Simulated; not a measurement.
**Bi2B4: geometry and frequencies at several levels**

Aim: geometry and frequencies at several levels, for Bi2B4, with the cost of each level.

Computed with an electronic-structure code (the levels named in each step, unless a step's input says otherwise).

### Step 1. The starting structure

Bond lengths: Bi1–B2 2.205 Å, Bi1–B3 2.384 Å, B2–B3 1.606 Å, Bi1–B4 1.950 Å, B2–B4 1.749 Å, B3–B4 1.595 Å, Bi1–Bi5 2.807 Å, B2–Bi5 1.950 Å, B4–Bi5 2.205 Å, B2–B6 1.595 Å, B3–B6 1.685 Å, B4–B6 1.606 Å, Bi5–B6 2.384 Å. Angles (14 of 44 angles, heavy atoms first): Bi1–B2–B3 75.6°, Bi1–B2–B4 57.7°, Bi1–B2–Bi5 84.7°, Bi1–B2–B6 114.4°, B3–B2–B4 56.6°, B3–B2–Bi5 128.9°, B3–B2–B6 63.5°, B4–B2–Bi5 73.0°, B4–B2–B6 57.2°, Bi5–B2–B6 83.9°, B2–Bi1–B3 40.7°, B2–Bi1–B4 49.3°, B2–Bi1–Bi5 43.8°, B3–Bi1–B4 41.7°.

As a file:

```xyz
6

Bi   -0.1933    1.4000    0.0002
B    -1.0361   -0.4637    0.8247
B    -2.2822    0.2557    0.1119
B    -1.0859   -0.0916   -0.8839
Bi    0.5171   -1.3153    0.0089
B    -1.8555   -1.3386   -0.2273
```

### Step 2. A rough first relaxation, PBE-D4/def2-SVP

This run stands in another session on the same molecule. It ended at:

```xyz
6

Bi   -0.6953    1.9754    0.1463
B    -0.8544   -0.2965    0.9499
B    -2.1607    0.2557    0.0044
B    -0.8393   -0.1467   -0.9971
Bi    0.3693   -2.0607   -0.1554
B    -1.7554   -1.2805   -0.1135
```

### Step 3. Relaxation, HF/def2-SVP

The input, input.yaml:

```yaml
crystal:
  periodic: [false, false, false]
  atoms:
    - { symbol: Bi, position_ang: [-0.69534854, 1.97536208, 0.14633559] }
    - { symbol: B, position_ang: [-0.8543569, -0.2964675, 0.94990629] }
    - { symbol: B, position_ang: [-2.16074251, 0.25568804, 0.00437073] }
    - { symbol: B, position_ang: [-0.83926641, -0.14674671, -0.99711555] }
    - { symbol: Bi, position_ang: [0.36929155, -2.06068594, -0.15542476] }
    - { symbol: B, position_ang: [-1.75542719, -1.28053997, -0.11353228] }
basis:
  gaussian: { orbitals: def2-SVP }
hamiltonian:
  xc: hf
relax:
  f_tol: 0.002
  max_steps: 150
```

Run with:

```console
dft run input.yaml --threads 4 --pin off --max-ram 10240MiB --backend cpu --events-out ev --progress --plain --runs-dir out
```

What it wrote, cut to the lines that bear on the results:

```text
Warning: RAYON_NUM_THREADS=4 ignored (pool sized by the plan → 4); use --threads N
[...]
Functional definition: HF
[...]
1387 factors; integrals over basis functions are off by at most 3.5e-4 eV
[...]
mean field -14300.73846440 eV, -525.5424451781 hartree, gradient 2.2e-5 eV, S^2 0.000000; 1 other end points of the search recorded, 0 dependent functions left out
[...]
reference -14300.73846440 eV, -525.5424451781 hartree; 33, 33 occupied and 75, 75 virtual orbitals, 1387 factors
relax step   1: F+E_penalty+E_count = -14300.73846440 eV  Δ(F+E_penalty+E_count) = +0.000e0 eV  max|allowed force component| = 1.142e0 eV/Å  Δτ_max = 0.0000 Å  (86 SCF iters, accepted)
[...]
relax step   6: F+E_penalty+E_count = -14300.84613727 eV  Δ(F+E_penalty+E_count) = -1.266e-5 eV  max|allowed force component| = 3.640e-3 eV/Å  Δτ_max = 0.0008 Å  (54 SCF iters, accepted)
[...]
relax step   7: F+E_penalty+E_count = -14300.84613907 eV  Δ(F+E_penalty+E_count) = -1.804e-6 eV  max|allowed force component| = 1.419e-4 eV/Å  Δτ_max = 0.0003 Å  (54 SCF iters, accepted)
1387 factors; integrals over basis functions are off by at most 3.0e-4 eV
[...]
mean field -14300.84613907 eV, -525.5464021491 hartree, gradient 2.9e-5 eV, S^2 0.000000; 1 other end points of the search recorded, 0 dependent functions left out
[...]
reference -14300.84613907 eV, -525.5464021491 hartree; 33, 33 occupied and 75, 75 virtual orbitals, 1387 factors
Total energy: -14300.84613907 eV, -525.5464021491 hartree
Atom 0 at    -0.753869     1.958891     0.145059 Å, force     0.000070     0.000132     0.000007 eV/Å
Atom 1 at    -0.816041    -0.288644     0.978651 Å, force    -0.000017    -0.000007    -0.000059 eV/Å
Atom 2 at    -2.132244     0.230048     0.001261 Å, force    -0.000110     0.000101     0.000008 eV/Å
Atom 3 at    -0.800586    -0.134420    -1.023714 Å, force    -0.000022    -0.000003     0.000058 eV/Å
Atom 4 at     0.310223    -2.074988    -0.157426 Å, force     0.000126    -0.000081    -0.000001 eV/Å
Atom 5 at    -1.743333    -1.244277    -0.109291 Å, force    -0.000046    -0.000142    -0.000012 eV/Å
Dipole moment:     0.315391     0.082538     0.008791 e Å
```

It took 7.6 s on 4 threads of Intel Xeon 6975P-C (Granite Rapids), shared host; peak memory 0.31 GiB.

Step by step:

| step | E - E(step 1) (eV) | largest force component (eV/Å) |
| --- | --- | --- |
| 1 | 0.0000 | 1.1417 |
| 2 | -0.0591 | 0.9334 |
| 3 | -0.1050 | 0.2109 |
| 4 | -0.1076 | 0.0343 |
| 5 | -0.1077 | 0.0089 |
| 6 | -0.1077 | 0.0036 |
| 7 | -0.1077 | 0.0001 |

Step 1 is the start.

Before: Bond lengths: Bi1–B2 2.415 Å, Bi1–B3 2.264 Å, B2–B3 1.705 Å, Bi1–B4 2.415 Å, B3–B4 1.706 Å, B2–Bi5 2.415 Å, B4–Bi5 2.415 Å, B2–B6 1.706 Å, B3–B6 1.593 Å, B4–B6 1.705 Å, Bi5–B6 2.264 Å. Angles (14 of 30 angles, heavy atoms first): Bi1–B2–B3 64.0°, Bi1–B2–Bi5 120.1°, Bi1–B2–B6 111.7°, B3–B2–Bi5 111.8°, B3–B2–B6 55.7°, Bi5–B2–B6 64.0°, B2–Bi1–B3 42.6°, B2–Bi1–B4 47.7°, B3–Bi1–B4 42.6°, Bi1–B3–B2 73.5°, Bi1–B3–B4 73.4°, Bi1–B3–B6 124.9°, B2–B3–B4 69.9°, B2–B3–B6 62.2°.

After: Bond lengths: Bi1–B2 2.398 Å, Bi1–B3 2.216 Å, B2–B3 1.720 Å, Bi1–B4 2.398 Å, B3–B4 1.720 Å, B2–Bi5 2.398 Å, B4–Bi5 2.398 Å, B2–B6 1.720 Å, B3–B6 1.529 Å, B4–B6 1.720 Å, Bi5–B6 2.216 Å. Angles (14 of 30 angles, heavy atoms first): Bi1–B2–B3 62.6°, Bi1–B2–Bi5 121.4°, Bi1–B2–B6 108.4°, B3–B2–Bi5 108.4°, B3–B2–B6 52.8°, Bi5–B2–B6 62.6°, B2–Bi1–B3 43.5°, B2–Bi1–B4 49.5°, B3–Bi1–B4 43.5°, Bi1–B3–B2 73.9°, Bi1–B3–B4 73.9°, Bi1–B3–B6 126.8°, B2–B3–B4 71.5°, B2–B3–B6 63.6°.

### Step 4. Frequencies, HF/def2-SVP

The input, input.yaml:

```yaml
crystal:
  periodic: [false, false, false]
  atoms:
    - { symbol: Bi, position_ang: [-0.75386948, 1.95889072, 0.14505941] }
    - { symbol: B, position_ang: [-0.81604086, -0.28864446, 0.97865119] }
    - { symbol: B, position_ang: [-2.1322435, 0.23004844, 0.00126124] }
    - { symbol: B, position_ang: [-0.80058631, -0.13441996, -1.02371423] }
    - { symbol: Bi, position_ang: [0.31022303, -2.07498759, -0.15742632] }
    - { symbol: B, position_ang: [-1.74333287, -1.24427715, -0.10929128] }
basis:
  gaussian: { orbitals: def2-SVP }
hamiltonian:
  xc: hf
phonons: {}
```

Run with:

```console
dft run input.yaml --threads 4 --pin off --max-ram 10240MiB --backend cpu --events-out ev --progress --plain --runs-dir out
```

What it wrote, cut to the lines that bear on the results:

```text
Warning: RAYON_NUM_THREADS=4 ignored (pool sized by the plan → 4); use --threads N
[...]
[... 1 set-up line as earlier in the session ...]
[...]
1385 factors; integrals over basis functions are off by at most 4.6e-4 eV
[...]
mean field -14300.84613818 eV, -525.5464021165 hartree, gradient 2.0e-5 eV, S^2 0.000000; 0 other end points of the search recorded, 0 dependent functions left out
[...]
reference -14300.84613818 eV, -525.5464021165 hartree; 33, 33 occupied and 75, 75 virtual orbitals, 1385 factors
[...]
1385 factors; integrals over basis functions are off by at most 4.6e-4 eV
[...]
mean field -14300.84607069 eV, -525.5463996361 hartree, gradient 1.4e-6 eV, S^2 0.000000; 0 other end points of the search recorded, 0 dependent functions left out
[...]
reference -14300.84607069 eV, -525.5463996361 hartree; 33, 33 occupied and 75, 75 virtual orbitals, 1385 factors
[...]
1385 factors; integrals over basis functions are off by at most 4.6e-4 eV
[...]
mean field -14300.84609647 eV, -525.5464005836 hartree, gradient 1.4e-6 eV, S^2 0.000000; 0 other end points of the search recorded, 0 dependent functions left out
[...]
reference -14300.84609647 eV, -525.5464005836 hartree; 33, 33 occupied and 75, 75 virtual orbitals, 1385 factors
Total energy: -14300.84613818 eV, -525.5464021165 hartree
Atom 0 at    -0.753869     1.958891     0.145059 Å, force     0.000068     0.000131     0.000011 eV/Å
Atom 1 at    -0.816041    -0.288644     0.978651 Å, force    -0.000024    -0.000002    -0.000058 eV/Å
Atom 2 at    -2.132243     0.230048     0.001261 Å, force    -0.000105     0.000106     0.000007 eV/Å
Atom 3 at    -0.800586    -0.134420    -1.023714 Å, force    -0.000025    -0.000011     0.000056 eV/Å
Atom 4 at     0.310223    -2.074988    -0.157426 Å, force     0.000124    -0.000081    -0.000005 eV/Å
Atom 5 at    -1.743333    -1.244277    -0.109291 Å, force    -0.000039    -0.000144    -0.000011 eV/Å
Dipole moment:     0.315391     0.082537     0.008791 e Å
Vibrations: 106.09 302.74 350.87 358.07 426.93 483.04 495.78 672.16 703.95 795.31 844.27 1304.63 cm⁻¹, zero-point energy 0.424264 eV
```

Wall time 11 s (4 threads of Intel Xeon 6975P-C (Granite Rapids), shared host); peak memory 0.3 GiB.

Harmonic frequencies (cm⁻¹; negative: imaginary): 106, 303, 351, 358, 427, 483, 496, 672, 704, 795, 844, 1305.

### Step 5. Relaxation, LDA/def2-SVP

The input, input.yaml:

```yaml
crystal:
  periodic: [false, false, false]
  atoms:
    - { symbol: Bi, position_ang: [-0.69534854, 1.97536208, 0.14633559] }
    - { symbol: B, position_ang: [-0.8543569, -0.2964675, 0.94990629] }
    - { symbol: B, position_ang: [-2.16074251, 0.25568804, 0.00437073] }
    - { symbol: B, position_ang: [-0.83926641, -0.14674671, -0.99711555] }
    - { symbol: Bi, position_ang: [0.36929155, -2.06068594, -0.15542476] }
    - { symbol: B, position_ang: [-1.75542719, -1.28053997, -0.11353228] }
basis:
  gaussian: { orbitals: def2-SVP }
hamiltonian:
  xc: lda
relax:
  f_tol: 0.002
  max_steps: 150
```

Run with:

```console
dft run input.yaml --threads 4 --pin off --max-ram 10240MiB --backend cpu --events-out ev --progress --plain --runs-dir out
```

What it wrote, cut to the lines that bear on the results:

```text
Warning: RAYON_NUM_THREADS=4 ignored (pool sized by the plan → 4); use --threads N
[...]
Functional definition: SPW92
[...]
1168 factors; their error is unknown
[...]
mean field -14335.91537132 eV, -526.8351726635 hartree, gradient 7.3e-6 eV, S^2 0.000000; 4 other end points of the search recorded, 0 dependent functions left out
[...]
reference -14335.91540059 eV, -526.8351737393 hartree; 33, 33 occupied and 75, 75 virtual orbitals, 1168 factors
relax step   1: F+E_penalty+E_count = -14335.91537132 eV  Δ(F+E_penalty+E_count) = +0.000e0 eV  max|allowed force component| = 5.366e-1 eV/Å  Δτ_max = 0.0000 Å  (182 SCF iters, accepted)
[...]
relax step   5: F+E_penalty+E_count = -14335.94272172 eV  Δ(F+E_penalty+E_count) = -9.414e-6 eV  max|allowed force component| = 2.219e-3 eV/Å  Δτ_max = 0.0006 Å  (23 SCF iters, accepted)
[...]
relax step   6: F+E_penalty+E_count = -14335.94272254 eV  Δ(F+E_penalty+E_count) = -8.235e-7 eV  max|allowed force component| = 8.460e-4 eV/Å  Δτ_max = 0.0003 Å  (22 SCF iters, accepted)
1168 factors; their error is unknown
[...]
mean field -14335.94272254 eV, -526.8361778023 hartree, gradient 4.5e-5 eV, S^2 0.000000; 4 other end points of the search recorded, 0 dependent functions left out
[...]
reference -14335.94275166 eV, -526.8361788726 hartree; 33, 33 occupied and 75, 75 virtual orbitals, 1168 factors
Total energy: -14335.94275166 eV, -526.8361788726 hartree
Atom 0 at    -0.689773     1.945675     0.144567 Å, force     0.000616     0.000105    -0.000043 eV/Å
Atom 1 at    -0.860023    -0.297082     0.936455 Å, force     0.000136    -0.000021    -0.000436 eV/Å
Atom 2 at    -2.151681     0.253484     0.002913 Å, force    -0.000576    -0.000702    -0.000019 eV/Å
Atom 3 at    -0.845200    -0.149168    -0.983988 Å, force     0.000085     0.000079     0.000443 eV/Å
Atom 4 at     0.359521    -2.032096    -0.153773 Å, force     0.000585     0.000209     0.000076 eV/Å
Atom 5 at    -1.748694    -1.274202    -0.111635 Å, force    -0.000846     0.000330    -0.000021 eV/Å
Dipole moment:     0.358855     0.093912     0.010003 e Å
```

Wall time 4.3 s (4 threads of Intel Xeon 6975P-C (Granite Rapids), shared host); peak memory 0.25 GiB.

Step by step:

```
step  energy from step 1 (eV)  largest force component (eV/Å)
   1                   0.0000                          0.5366
   2                  -0.0124                          0.4724
   3                  -0.0270                          0.0577
   4                  -0.0273                          0.0089
   5                  -0.0274                          0.0022
   6                  -0.0274                          0.0008
```

Step 1 is the start.

Before: Bond lengths: Bi1–B2 2.415 Å, Bi1–B3 2.264 Å, B2–B3 1.705 Å, Bi1–B4 2.415 Å, B3–B4 1.706 Å, B2–Bi5 2.415 Å, B4–Bi5 2.415 Å, B2–B6 1.706 Å, B3–B6 1.593 Å, B4–B6 1.705 Å, Bi5–B6 2.264 Å. Angles (14 of 30 angles, heavy atoms first): Bi1–B2–B3 64.0°, Bi1–B2–Bi5 120.1°, Bi1–B2–B6 111.7°, B3–B2–Bi5 111.8°, B3–B2–B6 55.7°, Bi5–B2–B6 64.0°, B2–Bi1–B3 42.6°, B2–Bi1–B4 47.7°, B3–Bi1–B4 42.6°, Bi1–B3–B2 73.5°, Bi1–B3–B4 73.4°, Bi1–B3–B6 124.9°, B2–B3–B4 69.9°, B2–B3–B6 62.2°.

After: Bond lengths: Bi1–B2 2.385 Å, Bi1–B3 2.241 Å, B2–B3 1.686 Å, Bi1–B4 2.385 Å, B3–B4 1.686 Å, B2–Bi5 2.385 Å, B4–Bi5 2.385 Å, B2–B6 1.686 Å, B3–B6 1.584 Å, B4–B6 1.686 Å, Bi5–B6 2.241 Å. Angles (14 of 30 angles, heavy atoms first): Bi1–B2–B3 64.1°, Bi1–B2–Bi5 119.7°, Bi1–B2–B6 112.1°, B3–B2–Bi5 112.1°, B3–B2–B6 56.0°, Bi5–B2–B6 64.1°, B2–Bi1–B3 42.6°, B2–Bi1–B4 47.6°, B3–Bi1–B4 42.6°, Bi1–B3–B2 73.2°, Bi1–B3–B4 73.3°, Bi1–B3–B6 124.5°, B2–B3–B4 69.7°, B2–B3–B6 62.0°.

(Part 1 of 2 ends here.)
